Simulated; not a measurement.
**SiS2 (1T (CdI2) bulk type): Wannier functions and tight-binding models**

Where do the localised orbitals of SiS2 (1T (CdI2) bulk type) sit, how far are they spread, and how do the settings change that? Plan: PBE, anion s p, 6×6×4; PBE, anion s p, 6×6×2; PBE, anion s p, 12×12×4; PBE, anion p, 6×6×4; PBE, all s p, disentangled, 6×6×4; PBE, cation s and anion p, disentangled, 6×6×4; r2SCAN, anion s p, 6×6×4; r2SCAN, cation s and anion p, disentangled, 6×6×4; r2SCAN, anion p, 6×6×4; HSE06, anion s p, 6×6×4; HSE06, anion p, 6×6×4 (level, trial orbitals, Wannier mesh).

Method: plane waves, PAW.

### 1 Starting point

Symmetry: P-3m1, No. 164, trigonal system. The conventional cell has a = 3.281 Å, b = 3.281 Å, c = 5.893 Å, α = 90.00°, β = 90.00°, γ = 120.00°. Around Si (site symmetry -3m) lie 6 S at 2.31 Å. S (site symmetry 3m) has 3 Si at 2.31 Å as nearest neighbours.

Structure file:

```cif
data_structure
_symmetry_space_group_name_H-M 'P-3m1'
_symmetry_Int_Tables_number 164
_cell_length_a 3.2811
_cell_length_b 3.2811
_cell_length_c 5.8925
_cell_angle_alpha 90.000
_cell_angle_beta 90.000
_cell_angle_gamma 120.000
_cell_volume 54.94
loop_
_atom_site_label
_atom_site_type_symbol
_atom_site_symmetry_multiplicity
_atom_site_Wyckoff_symbol
_atom_site_fract_x
_atom_site_fract_y
_atom_site_fract_z
_atom_site_occupancy
Si1 Si 1 a 0.00000 0.00000 0.00000 1
S1 S 2 d 0.33333 0.66667 0.22289 1
```

Cell and atoms come from an earlier r2SCAN+rVV10 relaxation.

### 2 PBE, anion s p, 6×6×4

Contents of input.yaml:

```yaml
crystal:
  lattice:
    - [3.2811377179, 0.0, 0.0]
    - [-1.6405688589, 2.841548617, 0.0]
    - [0.0, 0.0, 5.8925371355]
  atoms:
    - { symbol: Si, position: [0.0, 0.0, 0.0] }
    - { symbol: S, position: [0.3333333333, 0.6666666667, 0.2228893843] }
    - { symbol: S, position: [0.6666666667, 0.3333333333, 0.7771106157] }
kpoints:
  mp_grid: { grid: [9, 9, 4] }
  band_path:
    path:
      - [[0.0, 0.0, 0.0], [0.5, -4.386127652904e-19, 3.802139569028e-18], [0.3333333333333, 0.3333333333333, 5.069519425371e-18], [0.0, 0.0, 0.0], [-3.469983847304e-36, 4.564169810436e-35, 0.5], [0.5, -1.408339650211e-19, 0.5], [0.3333333333333, 0.3333333333333, 0.5], [-3.469983847304e-36, 4.564169810436e-35, 0.5]]
      - [[0.5, -1.408339650211e-19, 0.5], [0.5, -4.386127652904e-19, 3.802139569028e-18]]
      - [[0.3333333333333, 0.3333333333333, 0.5], [0.3333333333333, 0.3333333333333, 5.069519425371e-18]]
    npoints: 10
hamiltonian:
  xc: pbe
scf:
  occupations: { method: fixed }
  n_extra_bands: 6
output:
  forces: false
  stress: false
  eigenvalues: true
  wannier:
    kmesh: [6, 6, 4]
    projections: [{ species: S, l: s }, { species: S, l: p }]
    minimise: true
    write_hr: true
    conv_tol: 1.0e-08
    max_iter: 3000
```

Started as:

```console
$ dft run input.yaml --threads 4 --pin off --max-ram 3686MiB --backend cpu --events-out ev --progress --plain --runs-dir out
```

Log, cut to the lines that bear on the results:

```text
Warning: RAYON_NUM_THREADS=4 ignored (pool sized by the plan → 4); use --threads N
scf.n_extra_bands = 6 over 8 filled bands (N_el = 16.0): the run solves 14 bands
[...]
Pseudopotentials: kind: paw
Pseudopotential: Si, paw, valence charge 4, recommended cutoff 420 eV (normal), Si.paw
Pseudopotential: S, paw, valence charge 6, recommended cutoff 420 eV (normal), S.paw
Functional definition: PBE
[...]
Crystal: 3 atoms, lattice volume = 54.939 Å³
Basis set: ecut = 420 eV, 1087 PW (Γ)
Bands: 14, of which v1, the nominal top of the filled ones, is band 8 counted from 1 (7 counted from 0)
Symmetry: 12 space group operations
Space group: P-3m1 (ITA 164), of the structure as read, at distance tolerance 3.8e-5 Å
k-points: 43 of 324
[...]
NSCF: frozen V_eff on 27 k-points
the Wannier pass solved 27 of the 144 points of its mesh, and has the states at the others by symmetry: states obtained by the crystal's operations at points that were solved too leave a residual of 3.21e-13 eV (read by the count's bands and the next), within 1.11e-5 eV
SCF converged after 7 iterations
Free energy (F): -2441.558992 eV
[...]
E sigma→0 (E₀):  -2441.558992 eV
Fermi energy:    5.991796 eV
[...]
--- Band table (eV; the first three rows and the last of 43) ---
  k-point 0: bands = ["-9.4080", "-6.5863", "0.0213", "5.4993", "5.4993", "5.6088", "5.6088", "5.8712", "9.8293", "10.5506", "11.3008", "11.3008", "13.2801", "14.3921"]
[...]
Wannier search: line search 1 of at most 3000: gauge-dependent spread (as the search counts it) 3.9465049 Å², largest recent change 7.6e-1 Å² and fall left 3.6e-2 Å² against conv_tol 1.0e-8 Å², 0 stops escaped
```

It took 2 s on 4 threads of Arm Neoverse V1, shared host; peak memory 0.31 GiB.

wannier.win, as written (k points left out):

```
! dft wannier90 interface
! projections by site (counted from 0) and shell: 1 3S, 2 3S, 1 3P, 2 3P
! states of the run's bands (counted from 1): 1-8
! their least projectability: 0.6885
num_bands = 8
num_wann  = 8
num_iter  = 2000
conv_tol = 1e-8
conv_window = 5
guiding_centres = true
write_hr = true

begin unit_cell_cart
Ang
  3.281137717890359  -2.886741460251174e-11  0.0
  -1.6405688589201792  2.841548617022783  0.0
  0.0  0.0  5.8925371355
end unit_cell_cart

begin atoms_frac
Si  0.0  0.0  0.0
S  0.3333333333333333  0.6666666666666666  0.2228893843
S  0.6666666666666666  0.3333333333333333  0.7771106157
end atoms_frac

mp_grid = 6 6 4
```

wannier.win names the bands that the functions span: 1-8 (counted from 1; 8 are filled).

The head of wannier.spreads.toml:

```toml
omega_i_ang2 = 9.452317089519909
omega_d_ang2 = 0.008594246593546077
omega_od_ang2 = 1.1790291985146115
omega_total_ang2 = 10.639940534628066
least_projectability = 0.6885037937621554
b_vectors_match_mmn = true
n_iter = 26
converged = true
rejected_fitted_steps = 0
```

The functions (centres in Å, on-site energies from the top of the filled bands):

| n | x | y | z | spread (Å²) | on-site (eV) | nearest atoms | distance (Å) |
| --- | --- | --- | --- | --- | --- | --- | --- |
| 1 | 0.000 | 1.894 | 1.732 | 1.307 | -4.930 | S2 | 0.42 |
| 2 | 1.641 | 0.947 | 4.161 | 1.307 | -4.930 | S3 | 0.42 |
| 3 | 0.571 | 2.224 | 0.895 | 1.338 | -5.783 | S2 | 0.78 |
| 4 | -0.571 | 2.224 | 0.895 | 1.338 | -5.783 | S2 | 0.78 |
| 5 | 0.000 | 1.235 | 0.895 | 1.338 | -5.783 | S2 | 0.78 |
| 6 | 1.070 | 0.618 | 4.998 | 1.338 | -5.783 | S3 | 0.78 |
| 7 | 2.211 | 0.618 | 4.998 | 1.338 | -5.783 | S3 | 0.78 |
| 8 | 1.641 | 1.606 | 4.998 | 1.338 | -5.783 | S3 | 0.78 |

### 3 PBE, anion s p, 6×6×2

input.yaml, as its differences from that of step 2:

```diff
@@ -27,3 +27,3 @@
   wannier:
-    kmesh: [6, 6, 4]
+    kmesh: [6, 6, 2]
     projections: [{ species: S, l: s }, { species: S, l: p }]
```

Started as:

```console
$ dft run input.yaml --threads 4 --pin off --max-ram 3686MiB --backend cpu --events-out ev --progress --plain --runs-dir out
```

Log, cut to the lines that bear on the results:

```text
Warning: RAYON_NUM_THREADS=4 ignored (pool sized by the plan → 4); use --threads N
scf.n_extra_bands = 6 over 8 filled bands (N_el = 16.0): the run solves 14 bands
[...]
[... 4 set-up lines as earlier in the session ...]
[...]
Crystal: 3 atoms, lattice volume = 54.939 Å³
[...]
SCF converged after 7 iterations
Free energy (F): -2441.558992 eV
[...]
E sigma→0 (E₀):  -2441.558992 eV
Fermi energy:    5.991796 eV
[...]
--- Band table (eV; the first three rows and the last of 43) ---
  k-point 0: bands = ["-9.4080", "-6.5863", "0.0213", "5.4993", "5.4993", "5.6088", "5.6088", "5.8712", "9.8293", "10.5506", "11.3008", "11.3008", "13.2801", "14.3921"]
[...]
Wannier search: line search 1 of at most 3000: gauge-dependent spread (as the search counts it) 3.9470418 Å², largest recent change 6.8e-1 Å² and fall left 4.3e-2 Å² against conv_tol 1.0e-8 Å², 0 stops escaped
```

It took 1.5 s on 4 threads of Arm Neoverse V1, shared host; peak memory 0.31 GiB.

wannier.win names the bands that the functions span: 1-8 (counted from 1; 8 are filled).

The head of wannier.spreads.toml:

```toml
omega_i_ang2 = 9.118679919143204
omega_d_ang2 = 0.008992369034894577
omega_od_ang2 = 1.2147476472038883
omega_total_ang2 = 10.342419935381987
least_projectability = 0.6885037939191235
b_vectors_match_mmn = true
n_iter = 27
converged = true
rejected_fitted_steps = 0
```

The functions (centres in Å, on-site energies from the top of the filled bands):

| n | x | y | z | spread (Å²) | on-site (eV) | nearest atoms | distance (Å) |
| --- | --- | --- | --- | --- | --- | --- | --- |
| 1 | 0.000 | 1.894 | 1.746 | 1.266 | -4.756 | S2 | 0.43 |
| 2 | 1.641 | 0.947 | 4.146 | 1.266 | -4.756 | S3 | 0.43 |
| 3 | 0.574 | 2.226 | 0.902 | 1.302 | -5.840 | S2 | 0.78 |
| 4 | -0.574 | 2.226 | 0.902 | 1.302 | -5.840 | S2 | 0.78 |
| 5 | 0.000 | 1.232 | 0.902 | 1.302 | -5.840 | S2 | 0.78 |
| 6 | 1.067 | 0.616 | 4.990 | 1.302 | -5.840 | S3 | 0.78 |
| 7 | 2.214 | 0.616 | 4.990 | 1.302 | -5.840 | S3 | 0.78 |
| 8 | 1.641 | 1.610 | 4.990 | 1.302 | -5.840 | S3 | 0.78 |

### 4 PBE, anion s p, 12×12×4

input.yaml, as its differences from that of step 3:

```diff
@@ -27,3 +27,3 @@
   wannier:
-    kmesh: [6, 6, 2]
+    kmesh: [12, 12, 4]
     projections: [{ species: S, l: s }, { species: S, l: p }]
```

Started as:

```console
$ dft run input.yaml --threads 4 --pin off --max-ram 3686MiB --backend cpu --events-out ev --progress --plain --runs-dir out
```

Log, cut to the lines that bear on the results:

```text
Warning: RAYON_NUM_THREADS=4 ignored (pool sized by the plan → 4); use --threads N
scf.n_extra_bands = 6 over 8 filled bands (N_el = 16.0): the run solves 14 bands
[...]
[... 4 set-up lines as earlier in the session ...]
[...]
Crystal: 3 atoms, lattice volume = 54.939 Å³
[...]
SCF converged after 7 iterations
Free energy (F): -2441.558992 eV
[...]
E sigma→0 (E₀):  -2441.558992 eV
Fermi energy:    5.991796 eV
[...]
--- Band table (eV; the first three rows and the last of 43) ---
  k-point 0: bands = ["-9.4080", "-6.5863", "0.0213", "5.4993", "5.4993", "5.6088", "5.6088", "5.8712", "9.8293", "10.5506", "11.3008", "11.3008", "13.2801", "14.3921"]
[...]
Wannier search: line search 1 of at most 3000: gauge-dependent spread (as the search counts it) 4.0187896 Å², largest recent change 9.1e-1 Å² and fall left 1.6e-2 Å² against conv_tol 1.0e-8 Å², 0 stops escaped
```

Run time: 3.1 s. Hardware: 4 threads of Arm Neoverse V1, shared host; peak memory 0.36 GiB.

wannier.win names the bands that the functions span: 1-8 (counted from 1; 8 are filled).

The head of wannier.spreads.toml:

```toml
omega_i_ang2 = 10.085058601691685
omega_d_ang2 = 0.009092143218784871
omega_od_ang2 = 1.1061964798417334
omega_total_ang2 = 11.200347224752203
least_projectability = 0.6844734064635999
b_vectors_match_mmn = true
n_iter = 26
converged = true
rejected_fitted_steps = 0
```

The functions (centres in Å, on-site energies from the top of the filled bands):

| n | x | y | z | spread (Å²) | on-site (eV) | nearest atoms | distance (Å) |
| --- | --- | --- | --- | --- | --- | --- | --- |
| 1 | 0.000 | 1.894 | 1.729 | 1.340 | -4.888 | S2 | 0.42 |
| 2 | 1.641 | 0.947 | 4.163 | 1.340 | -4.888 | S3 | 0.42 |
| 3 | -0.569 | 2.223 | 0.895 | 1.420 | -5.797 | S2 | 0.78 |
| 4 | 0.569 | 2.223 | 0.895 | 1.420 | -5.797 | S2 | 0.78 |
| 5 | 0.000 | 1.237 | 0.895 | 1.420 | -5.797 | S2 | 0.78 |
| 6 | 1.071 | 0.618 | 4.997 | 1.420 | -5.797 | S3 | 0.78 |
| 7 | 2.210 | 0.618 | 4.997 | 1.420 | -5.797 | S3 | 0.78 |
| 8 | 1.641 | 1.605 | 4.997 | 1.420 | -5.797 | S3 | 0.78 |

### 5 PBE, anion p, 6×6×4

input.yaml, as its differences from that of step 4:

```diff
@@ -27,4 +27,4 @@
   wannier:
-    kmesh: [12, 12, 4]
-    projections: [{ species: S, l: s }, { species: S, l: p }]
+    kmesh: [6, 6, 4]
+    projections: [{ species: S, l: p }]
     minimise: true
```

Started as:

```console
$ dft run input.yaml --threads 4 --pin off --max-ram 3686MiB --backend cpu --events-out ev --progress --plain --runs-dir out
```

Log, cut to the lines that bear on the results:

```text
Warning: RAYON_NUM_THREADS=4 ignored (pool sized by the plan → 4); use --threads N
scf.n_extra_bands = 6 over 8 filled bands (N_el = 16.0): the run solves 14 bands
[...]
[... 4 set-up lines as earlier in the session ...]
[...]
Crystal: 3 atoms, lattice volume = 54.939 Å³
[...]
SCF converged after 7 iterations
Free energy (F): -2441.558992 eV
[...]
E sigma→0 (E₀):  -2441.558992 eV
Fermi energy:    5.991796 eV
[...]
--- Band table (eV; the first three rows and the last of 43) ---
  k-point 0: bands = ["-9.4080", "-6.5863", "0.0213", "5.4993", "5.4993", "5.6088", "5.6088", "5.8712", "9.8293", "10.5506", "11.3008", "11.3008", "13.2801", "14.3921"]
[...]
Wannier search: line search 1 of at most 3000: gauge-dependent spread (as the search counts it) 0.4398707 Å², largest recent change 1.3e-1 Å² and fall left 1.3e-4 Å² against conv_tol 1.0e-8 Å², 0 stops escaped
```

Run time: 1.6 s. Hardware: 4 threads of Arm Neoverse V1, shared host; peak memory 0.31 GiB.

wannier.win, as written (k points left out):

```
! dft wannier90 interface
! projections by site (counted from 0) and shell: 1 3P, 2 3P
! states of the run's bands (counted from 1): 3-8
! their least projectability: 0.4516
num_bands = 6
num_wann  = 6
num_iter  = 2000
conv_tol = 1e-8
conv_window = 5
guiding_centres = true
write_hr = true

begin unit_cell_cart
Ang
  3.281137717890359  -2.886741460251174e-11  0.0
  -1.6405688589201792  2.841548617022783  0.0
  0.0  0.0  5.8925371355
end unit_cell_cart

begin atoms_frac
Si  0.0  0.0  0.0
S  0.3333333333333333  0.6666666666666666  0.2228893843
S  0.6666666666666666  0.3333333333333333  0.7771106157
end atoms_frac

mp_grid = 6 6 4
```

wannier.win names the bands that the functions span: 3-8 (counted from 1; 8 are filled).

The head of wannier.spreads.toml:

```toml
omega_i_ang2 = 12.104847123088845
omega_d_ang2 = 0.022195886636130008
omega_od_ang2 = 0.41570702604058263
omega_total_ang2 = 12.542750035765557
least_projectability = 0.45155415735890264
b_vectors_match_mmn = true
n_iter = 28
converged = true
rejected_fitted_steps = 0
```

The functions (centres in Å, on-site energies from the top of the filled bands):

| n | x | y | z | spread (Å²) | on-site (eV) | nearest atoms | distance (Å) |
| --- | --- | --- | --- | --- | --- | --- | --- |
| 1 | 0.020 | 1.906 | 1.295 | 1.984 | -2.590 | S2 | 0.03 |
| 2 | -0.110 | 2.053 | 0.994 | 2.143 | -3.463 | S2 | 0.37 |
| 3 | 0.085 | 1.722 | 0.994 | 2.143 | -3.463 | S2 | 0.37 |
| 4 | 1.660 | 0.936 | 4.598 | 1.984 | -2.590 | S3 | 0.03 |
| 5 | 1.531 | 0.789 | 4.899 | 2.143 | -3.463 | S3 | 0.37 |
| 6 | 1.725 | 1.120 | 4.899 | 2.143 | -3.463 | S3 | 0.37 |

### 6 PBE, all s p, disentangled, 6×6×4

input.yaml, as its differences from that of step 5:

```diff
@@ -21,3 +21,3 @@
   occupations: { method: fixed }
-  n_extra_bands: 6
+  n_extra_bands: 12
 output:
@@ -28,3 +28,7 @@
     kmesh: [6, 6, 4]
-    projections: [{ species: S, l: p }]
+    projections:
+      - { species: S, l: s }
+      - { species: S, l: p }
+      - { species: Si, l: s }
+      - { species: Si, l: p }
     minimise: true
@@ -33 +37,2 @@
     max_iter: 3000
+    disentanglement: { window: [-20.01, 23.44], frozen_window: [-2.01, 8.94] }
```

Started as:

```console
$ dft run input.yaml --threads 4 --pin off --max-ram 3686MiB --backend cpu --events-out ev --progress --plain --runs-dir out
```

Log, cut to the lines that bear on the results:

```text
Warning: RAYON_NUM_THREADS=4 ignored (pool sized by the plan → 4); use --threads N
scf.n_extra_bands = 12 over 8 filled bands (N_el = 16.0): the run solves 20 bands
[...]
[... 4 set-up lines as earlier in the session ...]
[...]
Crystal: 3 atoms, lattice volume = 54.939 Å³
Basis set: ecut = 420 eV, 1087 PW (Γ)
Bands: 20, of which v1, the nominal top of the filled ones, is band 8 counted from 1 (7 counted from 0)
[...]
  k-point 0: bands = ["-9.4080", "-6.5863", "0.0213", "5.4993", "5.4993", "5.6088", "5.6088", "5.8712", "9.8293", "10.5506", "11.3007", "11.3007", "13.2801", "14.3920", "14.3920", "17.2080", "17.2080", "17.9664", "18.9118", "19.7293"]
[...]
Wannier search: line search 1 of at most 3000: gauge-dependent spread (as the search counts it) 5.9796742 Å², largest recent change 1.7e0 Å² and fall left 5.3e-3 Å² against conv_tol 1.0e-8 Å², 0 stops escaped
WARN: <dir> 304 periodic images of 304 elements of H(R) lie 4.88e-4 to 1.95e-3 Å beyond their element's nearest image, near the 9.77e-4 Å window within which an element is shared among its images; whether they share it moves the interpolated H(k) by 1.4e-2 eV (Frobenius norm, root mean [...]
```

It took 4.5 s on 4 threads of Arm Neoverse V1, shared host; peak memory 0.34 GiB.

wannier.win, as written (k points left out):

```
! dft wannier90 interface
! projections by site (counted from 0) and shell: 1 3S, 2 3S, 1 3P, 2 3P, 0 3S, 0 3P
! states of the run's bands (counted from 1): 1-23
num_bands = 23
num_wann  = 12
num_iter  = 2000
conv_tol = 1e-8
conv_window = 5
dis_win_min = -20.01
dis_win_max = 23.44
dis_froz_min = -2.01
dis_froz_max = 8.94
dis_num_iter = 10000
guiding_centres = true
write_hr = true

begin unit_cell_cart
Ang
  3.281137717890359  -2.886741460251174e-11  0.0
  -1.6405688589201792  2.841548617022783  0.0
  0.0  0.0  5.8925371355
end unit_cell_cart

begin atoms_frac
Si  0.0  0.0  0.0
S  0.3333333333333333  0.6666666666666666  0.2228893843
S  0.6666666666666666  0.3333333333333333  0.7771106157
end atoms_frac

mp_grid = 6 6 4
```

The windows are typed on the program's own energy scale, on which the last band filled by count tops at 6.02 eV.

The head of wannier.spreads.toml:

```toml
omega_i_ang2 = 12.862826734794083
omega_d_ang2 = 0.04041618960146996
omega_od_ang2 = 2.7330389629408
omega_total_ang2 = 15.636281887336354
least_projectability = 0.7806217431152969
b_vectors_match_mmn = true
n_iter = 70
converged = true
rejected_fitted_steps = 3
dis_converged = true
dis_n_iter = 182
dis_n_moved = 0
dis_level_miss = 0.006401306600578027
```

The functions (centres in Å, on-site energies from the top of the filled bands):

| n | x | y | z | spread (Å²) | on-site (eV) | nearest atoms | distance (Å) |
| --- | --- | --- | --- | --- | --- | --- | --- |
| 1 | 0.000 | 1.894 | 0.840 | 1.162 | -3.083 | S2 | 0.47 |
| 2 | 1.641 | 0.947 | 5.053 | 1.146 | -3.199 | S3 | 0.47 |
| 3 | 0.457 | 1.631 | 1.496 | 1.163 | -2.779 | S2 | 0.56 |
| 4 | -0.457 | 1.631 | 1.496 | 1.163 | -2.779 | S2 | 0.56 |
| 5 | 0.000 | 2.422 | 1.496 | 1.163 | -2.779 | S2 | 0.56 |
| 6 | 1.184 | 1.211 | 4.397 | 1.164 | -2.779 | S3 | 0.56 |
| 7 | 2.098 | 1.211 | 4.397 | 1.164 | -2.779 | S3 | 0.56 |
| 8 | 1.641 | 0.419 | 4.397 | 1.164 | -2.779 | S3 | 0.56 |
| 9 | 0.000 | 0.523 | 0.184 | 1.601 | 0.758 | Si1 | 0.55 |
| 10 | 0.000 | 0.000 | -0.555 | 1.545 | 0.661 | Si1 | 0.55 |
| 11 | -0.453 | -0.261 | 0.184 | 1.601 | 0.758 | Si1 | 0.55 |
| 12 | 0.453 | -0.262 | 0.184 | 1.601 | 0.758 | Si1 | 0.55 |

### 7 PBE, cation s and anion p, disentangled, 6×6×4

input.yaml, as its differences from that of step 6:

```diff
@@ -21,3 +21,3 @@
   occupations: { method: fixed }
-  n_extra_bands: 12
+  n_extra_bands: 7
 output:
@@ -28,7 +28,3 @@
     kmesh: [6, 6, 4]
-    projections:
-      - { species: S, l: s }
-      - { species: S, l: p }
-      - { species: Si, l: s }
-      - { species: Si, l: p }
+    projections: [{ species: Si, l: s }, { species: S, l: p }]
     minimise: true
@@ -37,2 +33,2 @@
     max_iter: 3000
-    disentanglement: { window: [-20.01, 23.44], frozen_window: [-2.01, 8.94] }
+    disentanglement: { window: [-4.01, 19.44], frozen_window: [-1.01, 8.24] }
```

Started as:

```console
$ dft run input.yaml --threads 4 --pin off --max-ram 3686MiB --backend cpu --events-out ev --progress --plain --runs-dir out
```

Log, cut to the lines that bear on the results:

```text
Warning: RAYON_NUM_THREADS=4 ignored (pool sized by the plan → 4); use --threads N
scf.n_extra_bands = 7 over 8 filled bands (N_el = 16.0): the run solves 15 bands
[...]
[... 4 set-up lines as earlier in the session ...]
[...]
Crystal: 3 atoms, lattice volume = 54.939 Å³
Basis set: ecut = 420 eV, 1087 PW (Γ)
Bands: 15, of which v1, the nominal top of the filled ones, is band 8 counted from 1 (7 counted from 0)
[...]
--- Band table (eV; the first three rows and the last of 43) ---
  k-point 0: bands = ["-9.4079", "-6.5863", "0.0213", "5.4993", "5.4993", "5.6088", "5.6088", "5.8712", "9.8294", "10.5507", "11.3008", "11.3008", "13.2801", "14.3921", "14.3921"]
[...]
Wannier search: line search 1 of at most 3000: gauge-dependent spread (as the search counts it) 0.7311469 Å², largest recent change 3.5e-1 Å² and fall left 2.2e-4 Å² against conv_tol 1.0e-8 Å², 0 stops escaped
WARN: <dir> 108 periodic images of 108 elements of H(R) lie 4.88e-4 to 1.95e-3 Å beyond their element's nearest image, near the 9.77e-4 Å window within which an element is shared among its images; whether they share it moves the interpolated H(k) by 2.0e-2 eV (Frobenius norm, root mean [...]
```

It took 2.8 s on 4 threads of Arm Neoverse V1, shared host; peak memory 0.32 GiB.

The windows are typed on the program's own energy scale, on which the last band filled by count tops at 6.02 eV.

The head of wannier.spreads.toml:

```toml
omega_i_ang2 = 14.287658159614857
omega_d_ang2 = 0.01671225133770496
omega_od_ang2 = 0.7137451016681462
omega_total_ang2 = 15.018115512620708
least_projectability = 0.20377106289121916
b_vectors_match_mmn = true
n_iter = 33
converged = true
rejected_fitted_steps = 1
dis_converged = true
dis_n_iter = 137
dis_n_moved = 0
dis_level_miss = 0.013659136335207444
```

The functions (centres in Å, on-site energies from the top of the filled bands):

| n | x | y | z | spread (Å²) | on-site (eV) | nearest atoms | distance (Å) |
| --- | --- | --- | --- | --- | --- | --- | --- |
| 1 | 0.001 | 0.000 | 0.000 | 3.064 | 0.019 | Si1 | 0.00 |
| 2 | 0.002 | 1.895 | 1.300 | 1.911 | -2.358 | S2 | 0.01 |
| 3 | -0.057 | 1.955 | 1.081 | 2.033 | -2.770 | S2 | 0.25 |
| 4 | 0.053 | 1.833 | 1.080 | 2.033 | -2.772 | S2 | 0.25 |
| 5 | 1.642 | 0.947 | 4.592 | 1.911 | -2.358 | S3 | 0.01 |
| 6 | 1.580 | 0.889 | 4.812 | 2.033 | -2.770 | S3 | 0.25 |
| 7 | 1.697 | 1.005 | 4.812 | 2.033 | -2.773 | S3 | 0.25 |

The least projectability is 0.20: some state is hardly reached by the trial orbitals.

[end of part 1 of 2]
